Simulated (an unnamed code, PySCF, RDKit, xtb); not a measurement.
# C3H9FZr: which of the isomers drawn lies lowest?

Which of a sample of isomers of C3H9FZr is the most stable in the gas at 298.15 K, and what are its properties? The sample is small against all isomers, and the most stable one of this formula need not be in it. One structure proposed beforehand is put among the starts (marked given), to see whether the search confirms or beats it.

The funnel: GFN2-xTB relaxations, single points with a density functional, relaxations at PBE0-D4/def2-SVP, harmonic vibrations (at GFN2-xTB), and a last energy at a higher level. All values are calculated.

1 further run of the same task is left out (it didn't finish).

## Step 1: Drawing up candidates

Isomers were drawn by moving bonds and hydrogen atoms under normal valences; this is a sample, not all of them. O–O, O–halogen and N–halogen bonds and N–N–N chains are not drawn. That gives 1 candidate.

```
label                      SMILES     spin
 c397  [CH3][Zr]([CH3])([CH3])[F]  singlet
```

Candidates are built by distance geometry, with a force field where one applies, in up to four conformers (letters a to d). 6 more come from a given structure, shaken or with two atoms exchanged.

## Step 2: First filter: tight binding

All 10 starts are relaxed the same way. One of them, c684 (given structure shaken), in full:

start.xyz

```xyz
14
c684
C     -1.835133     0.715591     0.776704
C      1.084744     0.731879     0.364092
C      0.284055    -2.473324    -0.445685
F     -0.768030     0.697394    -2.051512
Zr    -0.120869    -0.227051    -1.048702
H     -2.663312     0.481634     0.562534
H     -1.854219     1.798032     0.460320
H     -1.420435     0.123379     2.086738
H      2.554661     0.978222    -0.510106
H      1.696600     1.504765     0.272779
H      1.685030     1.392624     1.662016
H      1.385139    -2.229678    -0.398571
H      0.071055    -2.577208     0.394754
H     -0.493948    -2.152046    -1.326243
```

The run is started by

```bash
$ xtb start.xyz --gfn 2 --opt
```

The log of the run, shortened:

```text
* xtb version 6.7.1
[...]
          :  # basis functions                  35          :
[...]
          :  # electrons                        32          :
[...]
          :  Hamiltonian                  GFN2-xTB          :
[...]
          :  net charge                          0          :
          :  unpaired electrons                  0          :
[...]
   *** convergence criteria satisfied after 17 iterations ***
[...]
   *** GEOMETRY OPTIMIZATION CONVERGED AFTER 29 ITERATIONS ***
[...]
   *** convergence criteria satisfied after 3 iterations ***
[...]
         ::                     SUMMARY                     ::
         :::::::::::::::::::::::::::::::::::::::::::::::::::::
         :: total energy             -17.349225305267 Eh    ::
         :: gradient norm              0.000601947375 Eh/a0 ::
         :: HOMO-LUMO gap              2.317694335032 eV    ::
         ::.................................................::
         :: SCC energy               -17.517649676562 Eh    ::
         :: -> isotropic ES            0.050626818912 Eh    ::
         :: -> anisotropic ES         -0.000182029534 Eh    ::
         :: -> anisotropic XC          0.003905492445 Eh    ::
         :: -> dispersion             -0.005509902397 Eh    ::
         :: repulsion energy           0.168424371295 Eh    ::
         :: add. restraining           0.000000000000 Eh    ::
         :: total charge               0.000000000000 e     ::
         :::::::::::::::::::::::::::::::::::::::::::::::::::::
[...]
        16        2.0000           -0.3453178              -9.3966 (HOMO)
        17                         -0.2601441              -7.0789 (LUMO)
[...]
          | TOTAL ENERGY              -17.349225305267 Eh   |
          | GRADIENT NORM               0.000601947375 Eh/α |
          | HOMO-LUMO GAP               2.317694335032 eV   |
           -------------------------------------------------
[...]
```

## Step 3: Distinct minima at GFN2-xTB

10 of the 10 relaxations converged; 7 ended on a minimum already found. 3 distinct structures remain:

```
label    start                SMILES after     spin  energy (kcal/mol)
c397a    given  [CH3][Zr]([CH3])([CH3])[F]  singlet                0.0
 c482  altered  [CH3][Zr]([CH3])([CH3])[F]  triplet               58.6
 c200  altered  [CH3][Zr]([CH3])([CH3])[F]  triplet               58.7
```

GFN2-xTB has no spin polarisation, so it can't rank spin states and is rough for open shells.

## Step 4: Screening with a density functional

A choice of the minima (the low ones first, few conformers of a pattern, up to a cap) and the lowest that fell apart get a single point at r2SCAN-D4/def2-SVP on the tight-binding geometry, and one at HF/STO-3G for comparison. The first, c397a:

input.yaml

```yaml
crystal:
  periodic: [false, false, false]
  atoms:
    - {symbol: C, position_ang: [-1.831270, 0.668520, 0.845060]}
    - {symbol: C, position_ang: [1.731180, 1.228670, 0.154960]}
    - {symbol: C, position_ang: [0.216200, -2.049830, -0.523120]}
    - {symbol: F, position_ang: [-0.545180, 0.718600, -2.247360]}
    - {symbol: Zr, position_ang: [-0.114960, 0.153670, -0.480110]}
    - {symbol: H, position_ang: [-2.765470, 0.267130, 0.408850]}
    - {symbol: H, position_ang: [-1.947070, 1.766820, 0.907260]}
    - {symbol: H, position_ang: [-1.763050, 0.287780, 1.877730]}
    - {symbol: H, position_ang: [2.569630, 0.966570, -0.517200]}
    - {symbol: H, position_ang: [1.573070, 2.319740, 0.065490]}
    - {symbol: H, position_ang: [2.065510, 1.030680, 1.186830]}
    - {symbol: H, position_ang: [1.069620, -2.290940, -1.183980]}
    - {symbol: H, position_ang: [0.416790, -2.519280, 0.454430]}
    - {symbol: H, position_ang: [-0.675000, -2.548150, -0.948850]}
basis:
  gaussian: {orbitals: def2-SVP}
hamiltonian: {xc: {name: r2SCAN}, dispersion: d4}
scf: {lower_state_search: "off"}
output: {orbitals: {seedname: orbitals}}
```

The run is started by

```bash
$ dft run input.yaml --threads 2 --pin off --max-ram 6090MiB --events-out events.jsonl --progress --plain --runs-dir runs
```

The log of the run, shortened:

```text
Warning: RAYON_NUM_THREADS=2 ignored (pool sized by the plan → 2); use --threads N
Functional definition: r2SCAN
  name "r2SCAN"
[...]
1422 factors; their error is unknown
[...]
mean field -7250.15821423 eV, -266.4384000393 hartree, gradient 3.3e-6 eV, S^2 0.000000; 0 other end points of the search recorded, 0 dependent functions left out
reference -7250.15824584 eV, -266.4384012007 hartree; 24, 24 occupied and 108, 108 virtual orbitals, 1422 factors
Total energy: -7250.22513820 eV, -266.4408594499 hartree
Checks for a lower state left out: stability, starts, cluster_reference, orbital_swaps, neighbouring_geometries, increment
```

Wall time 2.2 s (2 threads of Intel Xeon Platinum 8488C (Sapphire Rapids), shared host); peak memory 0.17 GiB.

Relative energies in kcal/mol, each column from its lowest structure that stays in one piece:

```
label                      SMILES     spin  GFN2-xTB  HF/STO-3G  r2SCAN-D4/def2-SVP
c397a  [CH3][Zr]([CH3])([CH3])[F]  singlet       0.0        0.0                 0.0
 c200  [CH3][Zr]([CH3])([CH3])[F]  triplet      58.7      107.7                90.2
 c482  [CH3][Zr]([CH3])([CH3])[F]  triplet      58.6      108.2                90.2
```

## Step 5: Relaxing the best candidates

3 candidates are relaxed at PBE0-D4/def2-SVP (chosen among the lowest in one piece, with other spins of them). The first, c397a:

Changes to input.yaml since step 4:

```diff
@@ -18,5 +18,10 @@
 basis:
-  gaussian: {orbitals: def2-SVP}
-hamiltonian: {xc: {name: r2SCAN}, dispersion: d4}
-scf: {lower_state_search: "off"}
-output: {orbitals: {seedname: orbitals}}
+  gaussian:
+    orbitals: def2-SVP
+scf:
+  lower_state_search: off
+hamiltonian:
+  xc: {name: PBE0}
+  dispersion: d4
+relax:
+  f_tol: 0.006
```

The run is started by

```bash
$ dft run input.yaml --threads 2 --pin off --max-ram 6090MiB --events-out events.jsonl --progress --plain --runs-dir runs
```

The log of the run:

```text
Warning: RAYON_NUM_THREADS=2 ignored (pool sized by the plan → 2); use --threads N
The last accepted step is kept in runs//last_step.txt (removed where the run ends without a failure and the disk answers)
Functional definition: PBE0
  name "PBE0"
  parameter a = 0.25
  parameter kappa = 0.804
  parameter beta = 0.06672455060314922
  exchange = (1 - a)*pbe_x(kappa = kappa, mu = beta*pi^2/3) + a*exact_x
  correlation = pbe_c(beta = beta)
these checks for a lower state are left out or cut short: stability, starts, cluster_reference, orbital_swaps, neighbouring_geometries, increment
1476 factors; integrals over basis functions are off by at most 3.8e-4 eV
mean field evaluation 1: about -7229.5823 eV, gradient 8.3e1 eV
mean field evaluation 2: about -7206.0702 eV, gradient 1.3e2 eV
mean field evaluation 4: about -7245.5739 eV, gradient 7.6e0 eV
mean field evaluation 8: about -7245.7052 eV, gradient 2.7e-1 eV
mean field evaluation 16: about -7245.7054 eV, gradient 1.5e-5 eV
mean field -7245.70540276 eV, -266.2747622360 hartree, gradient 5.2e-6 eV, S^2 0.000000; 0 other end points of the search recorded, 0 dependent functions left out
the calculation of the forces begins
reference -7245.70546770 eV, -266.2747646223 hartree; 24, 24 occupied and 108, 108 virtual orbitals, 1476 factors
relax step   1: F+E_penalty+E_count = -7245.92196873 eV  Δ(F+E_penalty+E_count) = +0.000e0 eV  max|allowed force component| = 1.857e-1 eV/Å  Δτ_max = 0.0000 Å  (16 SCF iters, accepted)
these checks for a lower state are left out or cut short: stability, starts, cluster_reference, orbital_swaps, neighbouring_geometries, increment
1476 factors; integrals over basis functions are off by at most 3.8e-4 eV
mean field -7245.72497274 eV, -266.2754814196 hartree, gradient 1.9e-6 eV, S^2 0.000000; 0 other end points of the search recorded, 0 dependent functions left out
the calculation of the forces begins
reference -7245.72503646 eV, -266.2754837609 hartree; 24, 24 occupied and 108, 108 virtual orbitals, 1476 factors
relax step   2: F+E_penalty+E_count = -7245.94485309 eV  Δ(F+E_penalty+E_count) = -2.288e-2 eV  max|allowed force component| = 1.540e-1 eV/Å  Δτ_max = 0.1376 Å  (20 SCF iters, accepted)
these checks for a lower state are left out or cut short: stability, starts, cluster_reference, orbital_swaps, neighbouring_geometries, increment
1476 factors; integrals over basis functions are off by at most 3.8e-4 eV
mean field evaluation 32: about -7245.7285 eV, gradient 2.0e-6 eV
mean field -7245.72845022 eV, -266.2756092145 hartree, gradient 2.3e-6 eV, S^2 0.000000; 0 other end points of the search recorded, 0 dependent functions left out
the calculation of the forces begins
reference -7245.72851259 eV, -266.2756115065 hartree; 24, 24 occupied and 108, 108 virtual orbitals, 1476 factors
relax step   3: F+E_penalty+E_count = -7245.94932293 eV  Δ(F+E_penalty+E_count) = -4.470e-3 eV  max|allowed force component| = 2.543e-1 eV/Å  Δτ_max = 0.0997 Å  (20 SCF iters, accepted)
[... from here on, the SCF cycles and remarks between the steps are left out ...]
relax step   4: F+E_penalty+E_count = -7245.95201919 eV  Δ(F+E_penalty+E_count) = -2.696e-3 eV  max|allowed force component| = 7.356e-2 eV/Å  Δτ_max = 0.0222 Å  (20 SCF iters, accepted)
relax step   5: F+E_penalty+E_count = -7245.95298524 eV  Δ(F+E_penalty+E_count) = -9.661e-4 eV  max|allowed force component| = 2.102e-2 eV/Å  Δτ_max = 0.0253 Å  (21 SCF iters, accepted)
relax step   6: F+E_penalty+E_count = -7245.95325702 eV  Δ(F+E_penalty+E_count) = -2.718e-4 eV  max|allowed force component| = 3.281e-3 eV/Å  Δτ_max = 0.0238 Å  (20 SCF iters, accepted)
relax step   7: F+E_penalty+E_count = -7245.93670734 eV  Δ(F+E_penalty+E_count) = +1.655e-2 eV  max|allowed force component| = 5.509e-1 eV/Å  Δτ_max = 0.1996 Å  (19 SCF iters, rejected (line search))
relax step   8: F+E_penalty+E_count = -7245.95354909 eV  Δ(F+E_penalty+E_count) = -2.921e-4 eV  max|allowed force component| = 1.363e-2 eV/Å  Δτ_max = 0.0279 Å  (20 SCF iters, accepted)
relax step   9: F+E_penalty+E_count = -7245.95390524 eV  Δ(F+E_penalty+E_count) = -3.561e-4 eV  max|allowed force component| = 1.783e-2 eV/Å  Δτ_max = 0.0287 Å  (19 SCF iters, accepted)
relax step  10: F+E_penalty+E_count = -7245.95434086 eV  Δ(F+E_penalty+E_count) = -4.356e-4 eV  max|allowed force component| = 3.267e-2 eV/Å  Δτ_max = 0.0345 Å  (19 SCF iters, accepted)
relax step  11: F+E_penalty+E_count = -7245.93299644 eV  Δ(F+E_penalty+E_count) = +2.134e-2 eV  max|allowed force component| = 6.082e-1 eV/Å  Δτ_max = 0.1974 Å  (19 SCF iters, rejected (line search))
relax step  12: F+E_penalty+E_count = -7245.95434225 eV  Δ(F+E_penalty+E_count) = -1.385e-6 eV  max|allowed force component| = 1.105e-1 eV/Å  Δτ_max = 0.0365 Å  (20 SCF iters, accepted)
relax step  13: F+E_penalty+E_count = -7245.95539770 eV  Δ(F+E_penalty+E_count) = -1.055e-3 eV  max|allowed force component| = 5.219e-2 eV/Å  Δτ_max = 0.0333 Å  (21 SCF iters, accepted)
relax step  14: F+E_penalty+E_count = -7245.95209962 eV  Δ(F+E_penalty+E_count) = +3.298e-3 eV  max|allowed force component| = 2.880e-1 eV/Å  Δτ_max = 0.1224 Å  (20 SCF iters, rejected (line search))
relax step  15: F+E_penalty+E_count = -7245.95480668 eV  Δ(F+E_penalty+E_count) = +5.910e-4 eV  max|allowed force component| = 1.910e-1 eV/Å  Δτ_max = 0.0421 Å  (21 SCF iters, rejected (line search))
relax step  16: F+E_penalty+E_count = -7245.95595656 eV  Δ(F+E_penalty+E_count) = -5.589e-4 eV  max|allowed force component| = 9.269e-3 eV/Å  Δτ_max = 0.0209 Å  (20 SCF iters, accepted)
relax step  17: F+E_penalty+E_count = -7245.95704582 eV  Δ(F+E_penalty+E_count) = -1.089e-3 eV  max|allowed force component| = 7.316e-2 eV/Å  Δτ_max = 0.0734 Å  (20 SCF iters, accepted)
relax step  18: F+E_penalty+E_count = -7245.95706174 eV  Δ(F+E_penalty+E_count) = -1.592e-5 eV  max|allowed force component| = 1.577e-1 eV/Å  Δτ_max = 0.0763 Å  (20 SCF iters, accepted)
relax step  19: F+E_penalty+E_count = -7245.95916712 eV  Δ(F+E_penalty+E_count) = -2.105e-3 eV  max|allowed force component| = 6.361e-2 eV/Å  Δτ_max = 0.0195 Å  (21 SCF iters, accepted)
relax step  20: F+E_penalty+E_count = -7245.96036964 eV  Δ(F+E_penalty+E_count) = -1.203e-3 eV  max|allowed force component| = 3.344e-3 eV/Å  Δτ_max = 0.0416 Å  (20 SCF iters, accepted)
relax step  21: F+E_penalty+E_count = -7245.94910999 eV  Δ(F+E_penalty+E_count) = +1.126e-2 eV  max|allowed force component| = 3.423e-1 eV/Å  Δτ_max = 0.1952 Å  (20 SCF iters, rejected (line search))
relax step  22: F+E_penalty+E_count = -7245.96146904 eV  Δ(F+E_penalty+E_count) = -1.099e-3 eV  max|allowed force component| = 9.091e-2 eV/Å  Δτ_max = 0.0929 Å  (20 SCF iters, accepted)
relax step  23: F+E_penalty+E_count = -7245.96266534 eV  Δ(F+E_penalty+E_count) = -1.196e-3 eV  max|allowed force component| = 5.238e-2 eV/Å  Δτ_max = 0.0315 Å  (20 SCF iters, accepted)
relax step  24: F+E_penalty+E_count = -7245.96392979 eV  Δ(F+E_penalty+E_count) = -1.264e-3 eV  max|allowed force component| = 3.182e-2 eV/Å  Δτ_max = 0.0573 Å  (20 SCF iters, accepted)
relax step  25: F+E_penalty+E_count = -7245.96443616 eV  Δ(F+E_penalty+E_count) = -5.064e-4 eV  max|allowed force component| = 8.690e-2 eV/Å  Δτ_max = 0.0782 Å  (20 SCF iters, accepted)
relax step  26: F+E_penalty+E_count = -7245.96517419 eV  Δ(F+E_penalty+E_count) = -7.380e-4 eV  max|allowed force component| = 3.763e-2 eV/Å  Δτ_max = 0.0070 Å  (15 SCF iters, accepted)
relax step  27: F+E_penalty+E_count = -7245.96551972 eV  Δ(F+E_penalty+E_count) = -3.455e-4 eV  max|allowed force component| = 3.247e-3 eV/Å  Δτ_max = 0.0187 Å  (20 SCF iters, accepted)
relax step  28: F+E_penalty+E_count = -7245.96591409 eV  Δ(F+E_penalty+E_count) = -3.944e-4 eV  max|allowed force component| = 2.338e-2 eV/Å  Δτ_max = 0.0480 Å  (20 SCF iters, accepted)
relax step  29: F+E_penalty+E_count = -7245.96590809 eV  Δ(F+E_penalty+E_count) = +5.998e-6 eV  max|allowed force component| = 6.563e-2 eV/Å  Δτ_max = 0.0565 Å  (20 SCF iters, rejected (line search))
relax step  30: F+E_penalty+E_count = -7245.96613184 eV  Δ(F+E_penalty+E_count) = -2.178e-4 eV  max|allowed force component| = 1.047e-2 eV/Å  Δτ_max = 0.0275 Å  (20 SCF iters, accepted)
relax step  31: F+E_penalty+E_count = -7245.96622500 eV  Δ(F+E_penalty+E_count) = -9.316e-5 eV  max|allowed force component| = 3.920e-2 eV/Å  Δτ_max = 0.0515 Å  (20 SCF iters, accepted)
relax step  32: F+E_penalty+E_count = -7245.96631997 eV  Δ(F+E_penalty+E_count) = -9.497e-5 eV  max|allowed force component| = 1.657e-2 eV/Å  Δτ_max = 0.0067 Å  (15 SCF iters, accepted)
these checks for a lower state are left out or cut short: stability, starts, cluster_reference, orbital_swaps, neighbouring_geometries, increment
1476 factors; integrals over basis functions are off by at most 4.4e-4 eV
mean field -7245.74531075 eV, -266.2762288274 hartree, gradient 1.3e-6 eV, S^2 0.000000; 0 other end points of the search recorded, 0 dependent functions left out
the calculation of the forces begins
reference -7245.74537199 eV, -266.2762310779 hartree; 24, 24 occupied and 108, 108 virtual orbitals, 1476 factors
relax step  33: F+E_penalty+E_count = -7245.96638066 eV  Δ(F+E_penalty+E_count) = -6.068e-5 eV  max|allowed force component| = 7.701e-4 eV/Å  Δτ_max = 0.0063 Å  (15 SCF iters, accepted)
Total energy: -7245.96644190 eV, -266.2843552472 hartree
Atom 0 at    -1.816123     0.587784     0.813946 Å, force    -0.000289     0.000198     0.000476 eV/Å
Atom 1 at     1.642494     1.257851     0.130775 Å, force    -0.000017    -0.000245     0.000770 eV/Å
Atom 2 at     0.277191    -1.967545    -0.531333 Å, force    -0.000514     0.000030    -0.000023 eV/Å
Atom 3 at    -0.611023     0.746756    -2.367913 Å, force    -0.000169    -0.000064     0.000388 eV/Å
Atom 4 at    -0.158400     0.200833    -0.596716 Å, force     0.000177     0.000225    -0.000191 eV/Å
Atom 5 at    -2.768930     0.842556     0.317320 Å, force    -0.000373    -0.000045    -0.000246 eV/Å
Atom 6 at    -1.564083     1.418472     1.499586 Å, force    -0.000180    -0.000334    -0.000245 eV/Å
Atom 7 at    -1.993749    -0.310640     1.435634 Å, force     0.000158     0.000131    -0.000126 eV/Å
Atom 8 at     2.525413     0.594135     0.064091 Å, force     0.000251    -0.000363     0.000602 eV/Å
Atom 9 at     1.874336     2.176243    -0.437056 Å, force     0.000183    -0.000237    -0.000342 eV/Å
Atom 10 at     1.523306     1.542392     1.193254 Å, force    -0.000033     0.000410    -0.000729 eV/Å
Atom 11 at     0.813767    -2.325046    -1.428371 Å, force    -0.000126     0.000066    -0.000430 eV/Å
Atom 12 at     0.906673    -2.201774     0.348100 Å, force     0.000549    -0.000059    -0.000378 eV/Å
Atom 13 at    -0.650873    -2.562037    -0.441327 Å, force     0.000383     0.000287     0.000476 eV/Å
Dipole moment:     0.068989    -0.081149     0.274402 e Å
Checks for a lower state left out: stability, starts, cluster_reference, orbital_swaps, neighbouring_geometries, increment
```

Wall time 1.8 min (2 threads of Intel Xeon Platinum 8488C (Sapphire Rapids), shared host); peak memory 0.33 GiB.

Energy change by step (eV): 0.0000, -0.0229, -0.0274, -0.0301, -0.0310, -0.0313, -0.0147, -0.0316, -0.0319, -0.0324, -0.0110, -0.0324, -0.0334, -0.0301, -0.0328, -0.0340, -0.0351, -0.0351, -0.0372, -0.0384, -0.0271, -0.0395, -0.0407, -0.0420, -0.0425, -0.0432, -0.0436, -0.0439, -0.0439, -0.0442.

After the run. Bond lengths: C1–Zr5 2.211 Å, C2–Zr5 2.211 Å, C3–Zr5 2.213 Å, F4–Zr5 1.908 Å, C1–H6 1.104 Å, C1–H7 1.106 Å, C1–H8 1.107 Å, C2–H9 1.107 Å, C2–H10 1.104 Å, C2–H11 1.106 Å, C3–H12 1.105 Å, C3–H13 1.107 Å, C3–H14 1.106 Å. Some angles: C1–Zr5–C2 108.5°, C1–Zr5–C3 107.5°, C1–Zr5–F4 111.4°, C2–Zr5–C3 107.4°, C2–Zr5–F4 111.2°, C3–Zr5–F4 110.8°, Zr5–C1–H6 113.6°, Zr5–C1–H7 110.9°, Zr5–C1–H8 109.7°, Zr5–C2–H9 110.1°.

## Step 6: Ranking at PBE0-D4/def2-SVP

```
label     spin  r2SCAN-D4/def2-SVP (kcal/mol)  PBE0-D4/def2-SVP, relaxed (kcal/mol)     time                                       note
c397a  singlet                            0.0                                   0.0  1.8 min                                           
 c482  triplet                           90.2                                  72.5  3.5 min                       same minimum as c200
 c200  triplet                           90.2                                  72.5  3.3 min  rearranged to [CH3].[CH3][Zr]([CH3])[F] ‡
```

‡ marks the bonded skeleton alone, with all bonds drawn single: no Lewis structure was assigned that passes a check against the bond lengths.

c397a: Bond lengths: C1–Zr5 2.211 Å, C2–Zr5 2.211 Å, C3–Zr5 2.213 Å, F4–Zr5 1.908 Å, C1–H6 1.104 Å, C1–H7 1.106 Å, C1–H8 1.107 Å, C2–H9 1.107 Å, C2–H10 1.104 Å, C2–H11 1.106 Å, C3–H12 1.105 Å, C3–H13 1.107 Å, C3–H14 1.106 Å. Some angles: C1–Zr5–C2 108.5°, C1–Zr5–C3 107.5°, C1–Zr5–F4 111.4°, C2–Zr5–C3 107.4°, C2–Zr5–F4 111.2°, C3–Zr5–F4 110.8°, Zr5–C1–H6 113.6°, Zr5–C1–H7 110.9°, Zr5–C1–H8 109.7°, Zr5–C2–H9 110.1°.

c482: Bond lengths: C1–Zr5 2.806 Å, C2–Zr5 2.226 Å, C3–Zr5 2.229 Å, F4–Zr5 1.919 Å, C1–H6 1.092 Å, C1–H7 1.094 Å, C1–H8 1.092 Å, C2–H9 1.107 Å, C2–H10 1.106 Å, C2–H11 1.105 Å, C3–H12 1.108 Å, C3–H13 1.110 Å, C3–H14 1.103 Å. Some angles: C1–Zr5–C2 159.2°, C1–Zr5–C3 76.3°, C1–Zr5–F4 79.3°, C2–Zr5–C3 107.1°, C2–Zr5–F4 112.8°, C3–Zr5–F4 124.8°, Zr5–C1–H6 99.8°, Zr5–C1–H7 88.2°, Zr5–C1–H8 100.6°, Zr5–C2–H9 109.4°.

c200: Bond lengths: C1–Zr5 2.795 Å, C2–Zr5 2.226 Å, C3–Zr5 2.230 Å, F4–Zr5 1.920 Å, C1–H6 1.092 Å, C1–H7 1.094 Å, C1–H8 1.092 Å, C2–H9 1.107 Å, C2–H10 1.105 Å, C2–H11 1.106 Å, C3–H12 1.108 Å, C3–H13 1.103 Å, C3–H14 1.110 Å. Some angles: C1–Zr5–C2 158.6°, C1–Zr5–C3 76.4°, C1–Zr5–F4 79.7°, C2–Zr5–C3 106.9°, C2–Zr5–F4 112.9°, C3–Zr5–F4 125.0°, Zr5–C1–H6 100.5°, Zr5–C1–H7 88.1°, Zr5–C1–H8 100.1°, Zr5–C2–H9 108.9°.

[end of part 1 of 2]
